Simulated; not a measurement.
# NbB3: one candidate structure, part 2 of 4

Aim: relax NbB3 from this start, Cu3Au (L1_2) type (Pm-3m, No. 221), and see where it ends.

DFT PBE, scalar-relativistic, plane waves, PAW. Earlier steps stand in the parts before.

## 4. Relaxing cell and atoms

The input, input.yaml:

```yaml
crystal:
  lattice:
    - [3.3135896458, 0.0, 0.0]
    - [0.0, 3.3135896458, 0.0]
    - [0.0, 0.0, 3.3135896458]
  atoms:
    - { symbol: Nb, position: [0.0, 0.0, 0.0] }
    - { symbol: B, position: [0.0, 0.5, 0.5] }
    - { symbol: B, position: [0.5, 0.0, 0.5] }
    - { symbol: B, position: [0.5, 0.5, 0.0] }
basis:
  ecutwfc: 420
kpoints:
  mp_grid: { grid: [14, 14, 14] }
hamiltonian:
  xc: pbe
scf:
  occupations: { method: gaussian, width: 0.1 }
output:
  forces: true
  stress: true
  eigenvalues: true
relax:
  adjacent_minimum: "off"
  f_tol: 0.01
  max_steps: 80
  cell: { stress_tol: 0.05 }
```

Started as:

```console
$ dft run input.yaml --threads 1 --pin off --max-ram 2560MiB --backend cpu --events-out ev --progress --plain --runs-dir out
```

The log of the run:

```text
Warning: RAYON_NUM_THREADS=1 ignored (pool sized by the plan → 1); use --threads N
Engine: dft, x86_64-unknown-linux-gnu
Pseudopotentials: kind: paw
Pseudopotential: Nb, paw, valence charge 13, recommended cutoff 420 eV (normal), Nb.paw
Pseudopotential: B, paw, valence charge 3, recommended cutoff 420 eV (normal), B.paw
Functional definition: PBE
  parameter kappa = 0.804
  parameter beta = 0.06672455060314922
  exchange = pbe_x(kappa = kappa, mu = beta*pi^2/3)
  correlation = pbe_c(beta = beta)
Crystal: 4 atoms, lattice volume = 36.383 Å³
Basis set: ecut = 420 eV, 739 PW (Γ), exchange–correlation on 48×48×48 points (8 copies of the dense FFT grid, shifted against one another)
Bands: 15, of which v1, the nominal top of the filled ones, is band 11 counted from 1 (10 counted from 0)
Symmetry: 48 space group operations
Space group: Pm-3m (ITA 221), of the structure as read, at distance tolerance 3.3e-5 Å
k-points: 120 of 2744
Non-local potential: Nb, projectors of the file, l = 0: 3, l = 1: 2, l = 2: 2, l = 3: 1
Non-local potential: B, projectors of the file, l = 0: 2, l = 1: 2, l = 2: 1
PAW form: soft (Blöchl's): semilocal exchange-correlation on the pseudo side does not see the compensation charge
PAW one-centre angular grid: Nb, 590 points (default); XC on 64 Gauss nodes
PAW one-centre angular grid: B, 110 points (default); XC on 64 Gauss nodes
Initial density: superposition of atomic densities (neutral atoms: chi_scale 0, normalization atom), corrected by the library's trained network
Initial wavefunctions: pseudopotential atomic-orbital guess
Functional: x = pbe(κ = 0.804, μ = 0.2195149727645171), c = pbe(β = 0.06672455060314922)
SCF iter   1: F=—  HF=-5018.013373 eV  |F-HF|=—  |Δ(HF+E_count)|=         —  Δρ=7.92e-3  dr2=4.49e-2  ethr=1.77e-3  ⟨swp⟩=5.0  Hψ=9390  notcnv=0
preconditioner: auto → none  [metal: Δε(μ)=0.009 eV  Ē_g=8.097 eV  σ=0.100 eV  W_gap=0.05  n_scr=6 (ndim 8)  ℏωp=23.0 eV  f_vac=0.000  D(μ)=1.15/eV (n_scr^D=6)  sad-step TF]
SCF iter   2: F=—  HF=-5018.004340 eV  |F-HF|=—  |Δ(HF+E_count)|=   9.03e-3  Δρ=3.16e-3  dr2=6.07e-3  ethr=2.04e-4  ⟨swp⟩=1.0  Hψ=2761  notcnv=0
SCF iter   3: F=—  HF=-5018.002721 eV  |F-HF|=—  |Δ(HF+E_count)|=   1.62e-3  Δρ=5.05e-4  dr2=6.69e-5  ethr=2.76e-5  ⟨swp⟩=2.0  Hψ=2569  notcnv=0
SCF iter   4: F=—  HF=-5018.002735 eV  |F-HF|=—  |Δ(HF+E_count)|=   1.46e-5  Δρ=8.97e-5  dr2=2.59e-6  ethr=3.04e-7  ⟨swp⟩=2.0  Hψ=2535  notcnv=0
iter 5 did not close the SCF: its close was put off for the readings that it lacked (scf_convergence_deferred on its scf_iter line)
SCF iter   5: F=-5018.002737 eV  HF=-5018.002737 eV  |F-HF|=1.82e-8  |Δ(HF+E_count)|=   1.50e-6  Δρ=1.14e-5  dr2=1.63e-8  ethr=1.18e-8  ⟨swp⟩=2.6  Hψ=2935  notcnv=0
SCF iter   6: F=-5018.002737 eV  HF=-5018.002737 eV  |F-HF|=4.46e-11  |Δ(HF+E_count)|=   2.39e-8  Δρ=8.04e-7  dr2=5.65e-11  ethr=7.41e-11  ⟨swp⟩=2.0  Hψ=5704  notcnv=0
SCF 1 converged in 6 iterations: F = -5018.002737 eV  dr2 = 5.65e-11
relax step   1: F+E_penalty+E_count = -5018.00273680 eV  Δ(F+E_penalty+E_count) = +0.000e0 eV  max|allowed force component| = 1.473e-29 eV/Å  Δτ_max = 0.0000 Å  P = +0.441 GPa  Ω = 36.383 Å³  (6 SCF iters, dr2 threshold 1.00e-7 eV, accepted)
Crystal: 4 atoms, lattice volume = 36.455 Å³
Initial density: handed on by an earlier stage of this run
Initial wavefunctions: those handed on with the density
iter 1 solved again at ethr=4.41e-8 eV; its pass at ethr=3.10e-3 eV (dr2=9.70e-6 eV) is discarded
SCF iter   1: F=—  HF=-5018.002739 eV  |F-HF|=—  |Δ(HF+E_count)|=         —  Δρ=1.58e-4  dr2=9.09e-6  ethr=4.41e-8  ⟨swp⟩=2.1  Hψ=11041  notcnv=0
preconditioner: auto → none  [metal: Δε(μ)=0.014 eV  Ē_g=8.057 eV  σ=0.100 eV  W_gap=0.08  n_scr=6 (ndim 8)  ℏωp=23.0 eV  f_vac=0.000  D(μ)=1.14/eV (n_scr^D=6)]
SCF iter   2: F=—  HF=-5018.002736 eV  |F-HF|=—  |Δ(HF+E_count)|=   2.26e-6  Δρ=6.14e-5  dr2=9.21e-7  ethr=4.13e-8  ⟨swp⟩=2.1  Hψ=2276  notcnv=0
iter 3 did not close the SCF: its close was put off for the readings that it lacked (scf_convergence_deferred on its scf_iter line)
SCF iter   3: F=-5018.002736 eV  HF=-5018.002736 eV  |F-HF|=2.10e-8  |Δ(HF+E_count)|=   1.70e-7  Δρ=1.07e-5  dr2=3.80e-8  ethr=4.18e-9  ⟨swp⟩=2.1  Hψ=3010  notcnv=0
iter 4 did not close the SCF: its close was put off for the readings that it lacked (scf_convergence_deferred on its scf_iter line)
SCF iter   4: F=-5018.002736 eV  HF=-5018.002736 eV  |F-HF|=1.77e-10  |Δ(HF+E_count)|=   2.68e-9  Δρ=2.32e-6  dr2=6.22e-10  ethr=1.73e-10  ⟨swp⟩=2.2  Hψ=2393  notcnv=0
iter 5 did not close the SCF: its close was put off for the readings that it lacked (scf_convergence_deferred on its scf_iter line)
SCF iter   5: F=-5018.002736 eV  HF=-5018.002736 eV  |F-HF|=0.00e0  |Δ(HF+E_count)|=  2.36e-10  Δρ=6.91e-8  dr2=4.71e-13  ethr=2.83e-12  ⟨swp⟩=2.3  Hψ=2888  notcnv=0
SCF iter   6: F=-5018.002736 eV  HF=-5018.002736 eV  |F-HF|=0.00e0  |Δ(HF+E_count)|=    0.00e0  Δρ=1.46e-8  dr2=2.44e-14  ethr=1.00e-12  ⟨swp⟩=1.0  Hψ=4080  notcnv=0
SCF 2 converged in 6 iterations: F = -5018.002736 eV  dr2 = 2.44e-14
relax step   2: F+E_penalty+E_count = -5018.00273631 eV  Δ(F+E_penalty+E_count) = +4.957e-7 eV  max|allowed force component| = 3.090e-30 eV/Å  Δτ_max = 0.0000 Å  P = -0.041 GPa  Ω = 36.455 Å³  energy of the carried Pulay correction = -9.020e-5 eV  (6 SCF iters, dr2 threshold 4.00e-7 eV, accepted)
Initial wavefunctions: pseudopotential atomic-orbital guess (no wavefunctions were taken with the density)
iter 1 solved again at ethr=1.01e-8 eV; its pass at ethr=3.10e-3 eV (dr2=2.21e-6 eV) is discarded
SCF iter   1: F=—  HF=-5018.002818 eV  |F-HF|=—  |Δ(HF+E_count)|=         —  Δρ=4.31e-6  dr2=8.19e-10  ethr=1.01e-8  ⟨swp⟩=3.4  Hψ=14392  notcnv=0
SCF iter   2: F=—  HF=-5018.002818 eV  |F-HF|=—  |Δ(HF+E_count)|=   2.37e-7  Δρ=2.25e-6  dr2=1.99e-10  ethr=3.72e-12  ⟨swp⟩=2.6  Hψ=3334  notcnv=0
iter 3 did not close the SCF: its close was put off for the readings that it lacked (scf_convergence_deferred on its scf_iter line)
SCF iter   3: F=-5018.002818 eV  HF=-5018.002818 eV  |F-HF|=8.19e-12  |Δ(HF+E_count)|=   1.02e-9  Δρ=3.01e-7  dr2=1.10e-11  ethr=1.00e-12  ⟨swp⟩=2.0  Hψ=2642  notcnv=0
iter 4 did not close the SCF: its close was put off for the readings that it lacked (scf_convergence_deferred on its scf_iter line)
SCF iter   4: F=-5018.002818 eV  HF=-5018.002818 eV  |F-HF|=9.09e-13  |Δ(HF+E_count)|=  1.36e-11  Δρ=3.35e-8  dr2=1.49e-13  ethr=1.00e-12  ⟨swp⟩=1.0  Hψ=1800  notcnv=0
iter 5 did not close the SCF: its close was put off for the readings that it lacked (scf_convergence_deferred on its scf_iter line)
SCF iter   5: F=-5018.002818 eV  HF=-5018.002818 eV  |F-HF|=9.09e-13  |Δ(HF+E_count)|=    0.00e0  Δρ=6.63e-9  dr2=1.72e-14  ethr=1.00e-12  ⟨swp⟩=1.0  Hψ=1800  notcnv=0
iter 6 did not close the SCF: its close was put off for the readings that it lacked (scf_convergence_deferred on its scf_iter line)
SCF iter   6: F=-5018.002818 eV  HF=-5018.002818 eV  |F-HF|=1.82e-12  |Δ(HF+E_count)|=  1.82e-12  Δρ=1.19e-9  dr2=5.92e-16  ethr=1.00e-12  ⟨swp⟩=1.0  Hψ=1800  notcnv=0
SCF iter   7: F=-5018.002818 eV  HF=-5018.002818 eV  |F-HF|=9.09e-13  |Δ(HF+E_count)|=    0.00e0  Δρ=2.89e-10  dr2=5.29e-17  ethr=1.00e-12  ⟨swp⟩=1.0  Hψ=4080  notcnv=0
SCF 3 converged in 7 iterations: F = -5018.002818 eV  dr2 = 5.29e-17
relax step   3: F+E_penalty+E_count = -5018.00281752 eV  Δ(F+E_penalty+E_count) = -8.121e-5 eV  max|allowed force component| = 2.646e-30 eV/Å  Δτ_max = 0.0000 Å  P = -0.039 GPa  Ω = 36.455 Å³  stress off target by 3.92e-2 GPa  SCF on the basis re-selected at this cell (its energy is not comparable with the rows above)  (7 SCF iters)
basis re-selected at this cell: Δ(F+E_penalty+E_count) = -8.121e-5 eV, ΔP = +0.002 GPa vs the last step (what re-selecting the basis moved, of the pressure what is left beyond the Pulay correction that the steps carried, after the strain that the cell walked since its last selection, with what the two solves' SCF thresholds leave and, on support functions, any second-order correction that the steps lacked; it is no measure of the basis error at this ecutwfc). This SCF's stress stands 3.92e-2 GPa from its target on what of the cell is left free (relax.cell.stress_tol is 5.00e-2 GPa) and its largest allowed force component is 2.65e-30 eV/Å (relax.f_tol is 1.00e-2 eV/Å): within both
SCF converged after 7 iterations
Free energy (F): -5018.002818 eV
Harris-Foulkes:  -5018.002818 eV  (|F-HF|=9.09e-13)
Internal energy: -5017.997102 eV  (E = F + TS)
E sigma→0 (E₀):  -5017.999960 eV
Entropy (-TS):   -0.005716 eV (-1.429 meV/atom)
Fermi energy:    16.041038 eV
--- Per-component energies (eV) ---
  E_band       = -28.059274
  E_kinetic    = 535.378114
  E_local      = -835.525098  (includes V_loc(G=0)·N_el)
  E_nonlocal   = 154.154617
  E_hartree    = 280.256332
  E_xc         = -272.000532
  E_vxc        = -327.740900  (∫ρ·V_xc dr)
  E_paw        = -3308.447119  (= ΣΔE_a)
  E_vpaw       = -114.838671  (= ΣTr[D̂ρ^β])
  E_aug_tail   = -0.000001  (compensation charges beyond the density's cutoff)
  E_ewald      = -1571.813416
  E_smearing   = -0.005716  (= −TS)
  E_closure    = 0.000000  (closes the sum)
  Σ components = -5018.002818   (vs F -5018.002818, Δ=0.00e0)
--- Forces (eV/Å), atoms counted from 1 ---
  atom   1  Nb    -0.00000000     0.00000000     0.00000000
  atom   2  B     -0.00000000    -0.00000000     0.00000000
  atom   3  B      0.00000000    -0.00000000     0.00000000
  atom   4  B     -0.00000000     0.00000000    -0.00000000
  max |Σ_I F_I| component: 3.94e-30 eV/Å
--- Stress (GPa, compression-positive) ---
       -0.039202      -0.000000       0.000000
       -0.000000      -0.039202       0.000000
        0.000000       0.000000      -0.039202
  P = ⅓ Tr σ = -0.0392 GPa (-0.392 kbar)
--- Band table (eV; the first three rows and the last of 120) ---
  k-point 0: bands = ["-39.2583", "-15.3814", "-15.3814", "-15.3814", "2.1690", "10.1642", "10.1642", "12.3775", "12.3775", "12.3775", "16.4483", "16.4483", "16.4483", "18.6635", "18.6635"]
  k-point 1: bands = ["-39.2572", "-15.3985", "-15.3794", "-15.3794", "2.2436", "9.9588", "10.1934", "12.3010", "12.3010", "12.5280", "16.2807", "16.2807", "16.4635", "18.3808", "19.0544"]
  k-point 2: bands = ["-39.2542", "-15.4461", "-15.3737", "-15.3737", "2.4637", "9.4201", "10.2782", "12.0842", "12.0842", "12.9435", "16.0367", "16.0367", "16.5067", "17.7533", "19.9213"]
  k-point 119: bands = ["-39.1920", "-15.6263", "-15.6263", "-15.6263", "7.8388", "7.8388", "7.8388", "8.8482", "11.7275", "11.7275", "11.7275", "18.3964", "18.3964", "22.2397", "22.2397"]
--- Relaxed structure (2 steps of the walk, 2 accepted, 1 SCFs on fresh bases) ---
  F+E_penalty+E_count = -5018.00281752 eV   max|allowed force component| = 2.646e-30 eV/Å   (the final SCF, on the basis selected at the relaxed cell)
  cell:  # Å, volume = 36.4549 Å³
    - [3.3157768494719986, -3.209883240645393e-35, -3.209883240645393e-35]
    - [3.209883240645393e-35, 3.3157768494719986, 0.0]
    - [-3.209883240645393e-35, 0.0, 3.3157768494719986]
  atoms:
    - { symbol: Nb, position: [1.3925101330142959e-35, -5.448952694403767e-36, -6.0543918826708546e-37] }
    - { symbol: B, position: [-1.5135979706677127e-35, 0.49999999999999994, 0.49999999999999994] }
    - { symbol: B, position: [0.49999999999999994, 4.238074317869597e-36, 0.49999999999999994] }
    - { symbol: B, position: [0.49999999999999994, 0.49999999999999994, -3.027195941335425e-36] }
```

Run time: 12 s. Hardware: 1 thread of Intel Xeon Platinum 8375C at 2.90GHz (Ice Lake), shared host; peak memory 0.42 GiB.

The steps of the relaxation:

| step | E - E(step 1) (eV/cell) | largest force component (eV/Å) | pressure (GPa) | volume (Å³) |
| --- | --- | --- | --- | --- |
| 1 | 0.0000 | 0.0000 | 0.44 | 36.38 |
| 2 | 0.0000 | 0.0000 | -0.04 | 36.45 |
| 3 | -0.0001 | 0.0000 | -0.04 | 36.45 |

Step 1 is the start. Step 3 repeats the geometry before it on a plane-wave basis chosen anew for that cell, so its energy need not be comparable with the rows above.

|  | before | after | change |
| --- | --- | --- | --- |
| a (Å) | 3.314 | 3.316 | +0.1 % |
| b (Å) | 3.314 | 3.316 | +0.1 % |
| c (Å) | 3.314 | 3.316 | +0.1 % |
| volume (Å³/atom) | 9.10 | 9.11 | +0.2 % |
| shortest distance (Å) | 2.343 | 2.345 | +0.1 % |
| space group (0.01 Å) | Pm-3m | Pm-3m | same |

The run keeps the 48 symmetry operations of the start, so it could not have lowered the symmetry.

## 5. Changed: ecutrho_ratio 8, occupations.method cold, occupations.width 0.005

The input, input.yaml:

```yaml
crystal:
  lattice:
    - [3.3157768495, 0.0, 0.0]
    - [0.0, 3.3157768495, 0.0]
    - [0.0, 0.0, 3.3157768495]
  atoms:
    - { symbol: Nb, position: [0.0, 0.0, 0.0] }
    - { symbol: B, position: [0.0, 0.5, 0.5] }
    - { symbol: B, position: [0.5, 0.0, 0.5] }
    - { symbol: B, position: [0.5, 0.5, 0.0] }
basis:
  ecutwfc: 420
  ecutrho_ratio: 8
kpoints:
  mp_grid: { grid: [14, 14, 14] }
hamiltonian:
  xc: pbe
scf:
  occupations: { method: cold, width: 0.005 }
output:
  forces: true
  eigenvalues: true
  stress: true
```

Started as:

```console
$ dft run input.yaml --threads 1 --pin off --max-ram 2560MiB --backend cpu --events-out ev --progress --plain --runs-dir out
```

The log of the run (excerpt; [...] marks lines left out):

```text
Warning: RAYON_NUM_THREADS=1 ignored (pool sized by the plan → 1); use --threads N
[...]
Pseudopotentials: kind: paw
Pseudopotential: Nb, paw, valence charge 13, recommended cutoff 420 eV (normal), Nb.paw
Pseudopotential: B, paw, valence charge 3, recommended cutoff 420 eV (normal), B.paw
Functional definition: PBE
[...]
Crystal: 4 atoms, lattice volume = 36.455 Å³
[...]
  atom   4  B     -0.00000000    -0.00000000     0.00000000
[...]
--- Stress (GPa, compression-positive) ---
       -0.016848       0.000000       0.000000
        0.000000      -0.016848      -0.000000
        0.000000       0.000000      -0.016848
  P = ⅓ Tr σ = -0.0168 GPa (-0.168 kbar)
--- Band table (eV; the first three rows and the last of 120) ---
  k-point 0: bands = ["-39.2604", "-15.3832", "-15.3832", "-15.3832", "2.1692", "10.1645", "10.1645", "12.3778", "12.3778", "12.3778", "16.4476", "16.4476", "16.4476", "18.6644", "18.6644"]
[...]
```

Run time: 4.3 s. Hardware: 1 thread of Intel Xeon Platinum 8375C at 2.90GHz (Ice Lake), shared host; peak memory 0.42 GiB.

| run | ending | energy change | pressure (GPa) | gap (eV) | force (eV/Å) | cycles | time |
| --- | --- | --- | --- | --- | --- | --- | --- |
| step 4 | converged | 0 | 0.0 | 0.00 | 0.00 | - | 12 s |
| variant | converged | -0.1 meV/atom (σ→0) | 0.0 | 0.00 | 0.00 | 6 | 4.3 s |

Changing the numerical grids and smearing leaves the energy as it was (-0.1 meV/atom).

## 6. Stability test: the unmoved cell on a coarse mesh

The input, input.yaml:

```yaml
crystal:
  lattice:
    - [0.0, 3.3157768495, 0.0]
    - [0.0, 0.0, 3.3157768495]
    - [6.6315536989, 0.0, 0.0]
  atoms:
    - { symbol: Nb, position: [0.0, 0.0, 0.0] }
    - { symbol: Nb, position: [0.0, 0.0, 0.5] }
    - { symbol: B, position: [0.5, 0.5, 0.5] }
    - { symbol: B, position: [0.5, 0.5, 1.0] }
    - { symbol: B, position: [0.0, 0.5, 0.25] }
    - { symbol: B, position: [0.0, 0.5, 0.75] }
    - { symbol: B, position: [0.5, 0.0, 0.25] }
    - { symbol: B, position: [0.5, 0.0, 0.75] }
basis:
  ecutwfc: 420
kpoints:
  mp_grid: { grid: [8, 8, 4] }
hamiltonian:
  xc: pbe
scf:
  occupations: { method: gaussian, width: 0.1 }
output:
  forces: true
  stress: true
  eigenvalues: true
```

Started as:

```console
$ dft run input.yaml --threads 1 --pin off --max-ram 2560MiB --backend cpu --events-out ev --progress --plain --runs-dir out
```

The log of the run (excerpt; [...] marks lines left out):

```text
Warning: RAYON_NUM_THREADS=1 ignored (pool sized by the plan → 1); use --threads N
[...]
Pseudopotentials: kind: paw
Pseudopotential: Nb, paw, valence charge 13, recommended cutoff 420 eV (normal), Nb.paw
Pseudopotential: B, paw, valence charge 3, recommended cutoff 420 eV (normal), B.paw
Functional definition: PBE
[...]
Crystal: 8 atoms, lattice volume = 72.910 Å³
[...]
  atom   5  B      0.00000000     0.00000000     0.00000000
  atom   6  B      0.00000000     0.00000000     0.00000000
  atom   7  B      0.00000000     0.00000000     0.00000000
  atom   8  B      0.00000000     0.00000000     0.00000000
[...]
--- Stress (GPa, compression-positive) ---
        0.254773      -0.000000       0.000000
       -0.000000       0.254615      -0.000000
        0.000000       0.000000       0.254615
  P = ⅓ Tr σ = 0.2547 GPa (2.547 kbar)
--- Band table (eV; the first three rows and the last of 45) ---
[...]
```

Wall time 5.1 s (1 thread of Intel Xeon Platinum 8375C at 2.90GHz (Ice Lake), shared host); peak memory 0.39 GiB.

The cell is 2 times the relaxed one, so that distortions of longer period can show.

(Continued in part 3 of 4.)
